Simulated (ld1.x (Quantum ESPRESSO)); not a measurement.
# Francium: generating and testing a TM potential

Task: generate the file, and judge it by its errors in other configurations, its logarithmic derivatives, its ghosts and its cutoff.

The numbers are computed with ld1.x (Quantum ESPRESSO) 7.5 (PBEsol, scalar-relativistic, spin-unpolarised reference atom).

**1. Settings**

The settings as typed:

```
element                 : francium (Fr, Z = 87)
type                    : norm-conserving Troullier–Martins (Kleinman–Bylander form)
frozen core             : [Rn]
valence charge          : 1
reference configuration : 7s1 7p0
partial waves           : 7s (bound): rc 3.70 bohr; 7p (bound, empty): rc 3.80 bohr; 6d channel at -0.2 Ry: rc 3.60 bohr
local potential         : all-electron potential smoothed inside 3.40 bohr (lloc = -2)
core correction         : Bessel-smoothed model core, default radius (core density twice the valence density)
```

An earlier all-electron run gives the scale for the radii.

All-electron outer shells of the reference configuration (PBEsol, scalar-relativistic, ld1.x):

```
shell  level (eV)  outermost node (bohr)  outermost maximum (bohr)
   6p      -12.24                   1.01                      1.93
   7s       -2.17                   2.12                      4.58
   7p       -0.58                   2.81                      6.92
   6d       -0.21                   1.29                      4.75
```

**2. The generation run**

Fr.in

```
 &input
   title='Fr', zed=87., rel=1, dft='PBESOL', iswitch=3,
   config='[Rn] 6d-2 7s1 7p0',
   nld=3, rlderiv=4.10, eminld=-2.0, emaxld=5.0, deld=0.02
 /
 &inputp
   pseudotype=2, tm=.true., lloc=-2, rcloc=3.40,
   nlcc=.true., new_core_ps=.true.,
   file_pseudopw='Fr.UPF', file_wfcaegen='ae.wfc', file_wfcncgen='nc.wfc', file_beta='beta', file_chi='chi'
 /
3
7S  1  0   1.00   0.00  3.70  3.70  0.0
7P  2  1   0.00   0.00  3.80  3.80  0.0
6D  3  2  -2.00  -0.20  3.60  3.60  0.0
 &test
   configts(1)='7s1 7p0'
 /
```

On the command line:

```console
ld1.x < Fr.in > Fr.out
```

What the program wrote to Fr.out (without the banner and most projector matrices):

```text
     Program LD1 v.7.5
     --------------------------- All-electron run ----------------------------

     Fr
     scalar relativistic calculation

     atomic number is 87.00
     dft =PBESOL   lsd =0 sic =0 latt =0  beta=0.20 tr2=1.0E-14
     Exchange-correlation= PBESOL
                           (   1   4  10   8   0   0   0)
     mesh =1287 r(mesh) = 100.39294 a.u. xmin = -7.00 dx = 0.01250
     1 Ry =  13.60569312 eV, c = 137.03599908

     n l     nl                  e(Ry)          e(Ha)          e(eV)
     1 0     1S 1( 2.00)     -7451.7840     -3725.8920   -101386.6864
     2 0     2S 1( 2.00)     -1363.2261      -681.6130    -18547.6355
     2 1     2P 1( 6.00)     -1151.9427      -575.9714    -15672.9794
     3 0     3S 1( 2.00)      -336.2541      -168.1271     -4574.9704
     3 1     3P 1( 6.00)      -276.7403      -138.3701     -3765.2434
     4 0     4S 1( 2.00)       -81.3250       -40.6625     -1106.4828
     4 1     4P 1( 6.00)       -61.8541       -30.9270      -841.5672
     3 2     3D 1(10.00)      -220.7586      -110.3793     -3003.5732
     5 0     5S 1( 2.00)       -16.3012        -8.1506      -221.7893
     5 1     5P 1( 6.00)       -10.5473        -5.2736      -143.5033
     4 2     4D 1(10.00)       -40.8050       -20.4025      -555.1806
     6 0     6S 1( 2.00)        -2.0971        -1.0486       -28.5326
     5 2     5D 1(10.00)        -4.2346        -2.1173       -57.6147
     4 3     4F 1(14.00)       -17.9501        -8.9751      -244.2237
     6 1     6P 1( 6.00)        -0.8999        -0.4500       -12.2441
     7 0     7S 1( 1.00)        -0.1595        -0.0797        -2.1695
     7 1     7P 1( 0.00)        -0.0427        -0.0213        -0.5806

     final scf error:  6.1E-15 reached in  26 iterations

     Etot =  -48504.842411 Ry,  -24252.421205 Ha, -659942.000820 eV

     Ekin =   55887.821564 Ry,   27943.910782 Ha,  760392.549514 eV
     Encl = -121898.594603 Ry,  -60949.297301 Ha,-1658514.870292 eV
     Eh   =   18349.376926 Ry,    9174.688463 Ha,  249655.991458 eV
     Exc  =    -843.446298 Ry,    -421.723149 Ha,  -11475.671500 eV

     normalization and overlap integrals

     s(1S/1S) =  1.000000  <r> =   0.0148  <r2> =    0.0003  r(max) =   0.0090
     s(2S/2S) =  1.000000  <r> =   0.0622  <r2> =    0.0046  r(max) =   0.0528
     s(2P/2P) =  1.000000  <r> =   0.0572  <r2> =    0.0040  r(max) =   0.0443
     s(3S/3S) =  1.000000  <r> =   0.1605  <r2> =    0.0295  r(max) =   0.1491
     s(3P/3P) =  1.000000  <r> =   0.1635  <r2> =    0.0310  r(max) =   0.1491
     s(4S/4S) =  1.000000  <r> =   0.3502  <r2> =    0.1383  r(max) =   0.3317
     s(4P/4P) =  1.000000  <r> =   0.3752  <r2> =    0.1598  r(max) =   0.3531
     s(3D/3D) =  1.000000  <r> =   0.1484  <r2> =    0.0258  r(max) =   0.1220
     s(5S/5S) =  1.000000  <r> =   0.7495  <r2> =    0.6281  r(max) =   0.7023
     s(5P/5P) =  1.000000  <r> =   0.8475  <r2> =    0.8071  r(max) =   0.7859
     s(4D/4D) =  1.000000  <r> =   0.3915  <r2> =    0.1765  r(max) =   0.3576
     s(6S/6S) =  1.000000  <r> =   1.7607  <r2> =    3.4774  r(max) =   1.5826
     s(5D/5D) =  1.000000  <r> =   1.0345  <r2> =    1.2223  r(max) =   0.9018
     s(4F/4F) =  1.000000  <r> =   0.3972  <r2> =    0.1864  r(max) =   0.3156
     s(6P/6P) =  1.000000  <r> =   2.2575  <r2> =    5.7904  r(max) =   1.9330
     s(7S/7S) =  1.000000  <r> =   5.4863  <r2> =   34.3254  r(max) =   4.5795
     s(7P/7P) =  1.000000  <r> =   8.4940  <r2> =   83.0219  r(max) =   6.9178

     ------------------------ End of All-electron run ------------------------

     --------------------- Generating NC pseudopotential ---------------------

      Generating local potential from pseudized AE potential:
      Matching radius rcloc =   3.4000
      Enforcing V''(0)=0 (lloc=-2)

      Local pseudo, rcloc= 3.435 Estimated cut-off energy=     2.77 Ry

      Computing core charge for nlcc:

       r > 3.89 : true rho core
      Core charge pseudized with two Bessel functions
      Integrated core pseudo-charge :   5.73

      Wfc   7S  rcut= 3.703  Using Troullier-Martins method

      Wfc   7P  rcut= 3.797  Using Troullier-Martins method

      Wfc   6D  rcut= 3.611  Using Troullier-Martins method

     ------------------- End of pseudopotential generation -------------------

     [... the all-electron block is printed once more ...]


     Computing logarithmic derivative in   4.11797
     Computing logarithmic derivative in   4.11797
     Computing the partial wave expansion
     R is outside the sphere for l=    0 j= 0.00
     R is outside the sphere for l=    1 j= 0.00
     R is outside the sphere for l=    2 j= 0.00

     ---------------------- Testing the pseudopotential ----------------------

     Fr
     scalar relativistic calculation

     atomic number is 87.00   valence charge is  1.00
     dft =PBESOL   lsd =0 sic =0 latt =0  beta=0.20 tr2=1.0E-14
     mesh =1287 r(mesh) = 100.39294 xmin = -7.00 dx = 0.01250

     n l     nl             e AE (Ry)        e PS (Ry)    De AE-PS (Ry)
     1 0     7S   1( 1.00)       -0.15946       -0.15946       -0.00000
     2 1     7P   1( 0.00)       -0.04267       -0.04267       -0.00000

     eps = 1.6E-15  iter =  3

     Etot =  -48504.842411 Ry,  -24252.421205 Ha, -659942.000820 eV
     Etotps =    -3.706995 Ry,      -1.853498 Ha,     -50.436237 eV

     Ekin =       0.089344 Ry,       0.044672 Ha,       1.215592 eV
     Encl =      -0.427230 Ry,      -0.213615 Ha,      -5.812764 eV
     Ehrt =       0.164288 Ry,       0.082144 Ha,       2.235254 eV
     Ecxc =      -3.648307 Ry,      -1.824154 Ha,     -49.637751 eV
     (Ecc =      -3.412325 Ry,      -1.706163 Ha,     -46.427051 eV)
     Epseu=       0.114910 Ry,       0.057455 Ha,       1.563432 eV

     ---------------------- End of pseudopotential test ----------------------
```

Wall time 2.4 s (1 thread of AMD EPYC 9R14, shared host). (Generation and the later configuration tests together.)

All-electron and pseudo partial waves u(r) = r·R(r), from the program's wave files:

```
r (bohr)    7p AE   7p PS    7s AE   7s PS
   0.190  -0.0062  0.0128  -0.0205  0.0113
   0.380  -0.0262  0.0466  -0.0139  0.0226
   0.570   0.0678  0.0890   0.1308  0.0342
   0.760   0.0729  0.1248   0.0711  0.0462
   0.950   0.0155  0.1426  -0.0649  0.0586
   1.140  -0.0524  0.1398  -0.1700  0.0717
   1.330  -0.1050  0.1218  -0.2141  0.0858
   1.520  -0.1353  0.0977  -0.2044  0.1012
   1.710  -0.1450  0.0751  -0.1576  0.1184
   1.900  -0.1383  0.0577  -0.0894  0.1380
   2.090  -0.1196  0.0462  -0.0118  0.1606
   2.280  -0.0929  0.0400   0.0671  0.1868
   2.470  -0.0613  0.0384   0.1419  0.2171
   2.660  -0.0270  0.0414   0.2098  0.2513
   2.850   0.0083  0.0494   0.2693  0.2885
   3.040   0.0434  0.0636   0.3200  0.3268
   3.230   0.0774  0.0846   0.3621  0.3636
   3.420   0.1100  0.1114   0.3961  0.3963
   3.610   0.1408  0.1409   0.4230  0.4230
   3.800   0.1697  0.1697   0.4434  0.4434
   3.990   0.1965  0.1965   0.4582  0.4582
   4.180   0.2213  0.2213   0.4681  0.4681
   4.370   0.2442  0.2442   0.4739  0.4739
   4.560   0.2651  0.2651   0.4761  0.4761
   4.750   0.2841  0.2841   0.4753  0.4753
   4.940   0.3013  0.3013   0.4719  0.4719
```

**3. Configuration tests**

Fr.test.in

```
 &input
   title='Fr', zed=87., rel=1, dft='PBESOL', iswitch=2,
   config='[Rn] 6d-2 7s1 7p0'
 /
 &test
   file_pseudo='Fr.UPF', nconf=3,
   configts(1)='7s1 7p0',
   configts(2)='7s0.5 7p0',
   configts(3)='7s0 7p1'
 /
```

On the command line:

```console
ld1.x < Fr.test.in > Fr.test.out
```

Fr.test.out, the pseudopotential blocks, cut to the lines that bear on the results:

```text
     ---------------------- Testing the pseudopotential ----------------------

     Fr
     scalar relativistic calculation

     atomic number is 87.00   valence charge is  1.00
     dft =PBESOL   lsd =0 sic =0 latt =0  beta=0.20 tr2=1.0E-14
     mesh =1287 r(mesh) = 100.39294 xmin = -7.00 dx = 0.01250

     n l     nl             e AE (Ry)        e PS (Ry)    De AE-PS (Ry)
     1 0     7S   1( 1.00)       -0.15946       -0.15946       -0.00000
     2 1     7P   1( 0.00)       -0.04267       -0.04267       -0.00000

     eps = 1.6E-15  iter =  3

     Etot =  -48504.842411 Ry,  -24252.421205 Ha, -659942.000817 eV
     Etotps =    -3.706995 Ry,      -1.853498 Ha,     -50.436237 eV

     Ekin =       0.089344 Ry,       0.044672 Ha,       1.215592 eV
     Encl =      -0.427230 Ry,      -0.213615 Ha,      -5.812764 eV
     Ehrt =       0.164288 Ry,       0.082144 Ha,       2.235254 eV
     Ecxc =      -3.648307 Ry,      -1.824154 Ha,     -49.637750 eV
     (Ecc =      -3.412325 Ry,      -1.706163 Ha,     -46.427051 eV)
     Epseu=       0.114910 Ry,       0.057455 Ha,       1.563432 eV

     ---------------------- End of pseudopotential test ----------------------

     ---------------------- Testing the pseudopotential ----------------------

     Fr
     [...]
     n l     nl             e AE (Ry)        e PS (Ry)    De AE-PS (Ry)
     1 0     7S   1( 0.50)       -0.28960       -0.29116        0.00156
     2 1     7P   1( 0.00)       -0.14168       -0.14301        0.00134

     eps = 7.5E-15  iter =  7

     Etot =  -48504.730647 Ry,  -24252.365323 Ha, -659940.480192 eV
     Etotps =    -3.594986 Ry,      -1.797493 Ha,     -48.912272 eV
     dEtot_ae =       0.111764 Ry
     dEtot_ps =       0.112009 Ry,   Delta E=      -0.000245 Ry

     [...]
     ---------------------- End of pseudopotential test ----------------------

     ---------------------- Testing the pseudopotential ----------------------

     Fr
     [...]
     n l     nl             e AE (Ry)        e PS (Ry)    De AE-PS (Ry)
     1 0     7S   1( 0.00)       -0.21189       -0.21321        0.00132
     2 1     7P   1( 1.00)       -0.09239       -0.09193       -0.00047

     eps = 9.3E-15  iter = 10

     Etot =  -48504.725356 Ry,  -24252.362678 Ha, -659940.408210 eV
     Etotps =    -3.588933 Ry,      -1.794466 Ha,     -48.829919 eV
     dEtot_ae =       0.117054 Ry
     dEtot_ps =       0.118062 Ry,   Delta E=      -0.001008 Ry

     [...]
     ---------------------- End of pseudopotential test ----------------------
```

Excitation and ionisation energies from 7s1 7p0, with the error of the potential.

| valence configuration | charge | ΔE all-electron (eV) | error AE − PS (meV) |
| --- | --- | --- | --- |
| 7s0.5 7p0 | +0.5 | 1.521 | -3.3 |
| 7s0 7p1 | 0 | 1.593 | -14 |

**4. Logarithmic derivatives**

Taken from the files of the generation run. The phase is arctan(r·u′/u) with u = r·R, unwrapped, with energies in Ry. A pole is an energy at which the radial function vanishes at the test radius. The pseudo phase is shifted by a multiple of π to meet the all-electron one at the reference energy. Levels narrower than the energy grid can be missing from the poles. The last column is the largest difference on the grid between −1 and +1 Ry.

```tsv
channel	radius (bohr)	reference (Ry)	poles AE	poles PS	window around the reference with phases within 0.05 rad (Ry)	largest difference near zero (rad)
s	4.12	-0.16	1.09	0.12, 1.26, 4.00	below 0.0	3.097
p	4.12	-0.04	-0.81, 2.05	0.27, 4.07	-0.4 to 0.1	2.488
d	4.12	-0.20	0.61, 3.65	0.61, 3.55	below 1.7	0.002
```

Phases (rad) along the scan:

```
E (Ry)    s AE    s PS    p AE    p PS
 -2.00   1.425   1.376   1.377  -1.731
 -1.52   1.353   1.339   1.327  -1.751
 -1.04   1.284   1.271   0.931  -1.779
 -0.56   1.112   1.098  -1.752  -1.823
 -0.08   0.060   0.045  -1.925  -1.927
  0.40  -1.309  -4.324  -2.486  -4.973
  0.88  -1.525  -4.621  -4.211  -5.321
  1.36  -1.620  -4.730  -4.568  -6.380
  1.84  -1.704  -4.823  -4.681  -7.377
  2.32  -1.848  -5.027  -4.749  -7.633
  2.80  -2.528  -7.176  -4.814  -7.735
  3.28  -4.283  -7.723  -4.913  -7.793
  3.76  -4.547  -7.823  -5.240  -7.832
  4.24  -4.632  -7.880  -7.172  -7.865
  4.72  -4.679  -7.936  -7.644  -7.896
```

**5. Cutoff and ghost test in a Bessel basis**

A separate test, outside the generator: the pseudo-atom's Hamiltonian at the reference potential is diagonalised in spherical Bessel functions j_l(qr) that vanish at 20 bohr, with q² up to the cutoff.

All-electron valence levels (Ry): 7s -0.1595, 7p -0.0427. The lowest levels of each channel (Ry) by cutoff; the last column sums, over occupied levels, occupation times the distance from the level at 400 Ry. A positive value at high cutoff is not a bound level.

```
cutoff (Ry)     s #1     p #1     p #2     d #1    f #1  Σ f·Δε (mRy)
          6  -0.1593  -1.8130  -0.0260  -0.0141  0.0804           0.3
          8  -0.1594  -2.4220  -0.0289  -0.0143  0.0804           0.3
         10  -0.1595  -2.9832  -0.0316  -0.0143  0.0804           0.1
        400  -0.1596  -4.9935  -0.0418  -0.0143  0.0804           0.0
```

The sum stays within 10 mRy from 6 Ry or less and within 1 mRy from 6 Ry or less. The sum leaves out empty levels, which can need more. Ghost test: ghost state, bound below the all-electron valence or empty levels of the same l: p at -67.9 eV.

**6. Outcome**

```
                                                quantity                          value
               cutoffs for 10 and 1 mRy, occupied levels  6 Ry or less and 6 Ry or less
                                            bound ghosts                 p at -67.94 eV
                            largest test error (AE − PS)           -14 meV, for 7s0 7p1
largest phase difference near zero energy, channels read                      3.097 rad
```

**Reading.** A bound ghost (p) makes it unfit for use: electrons can fall into a state that the atom doesn't have. By total energies transferability is good: the largest error is 14 meV on 1.6 eV, for 7s0 7p1. Atomic tests can pass in spite of a ghost, since they solve only for the levels asked. The potential is soft on the atom at that tolerance: the looser tolerance needs 6 Ry or less. That counts occupied waves only; other projectors can need more. Of the channels read, s scatters worst near zero energy, by up to 3.10 rad. A step near π is an extra or missing state, not a misfit of shape. The pseudo curves have poles with no partner nearby in the atom's: s at 0.12 Ry, p at 0.27 Ry. At positive energy that is a spurious or a displaced resonance. All of this concerns the isolated atom, not yet a solid.
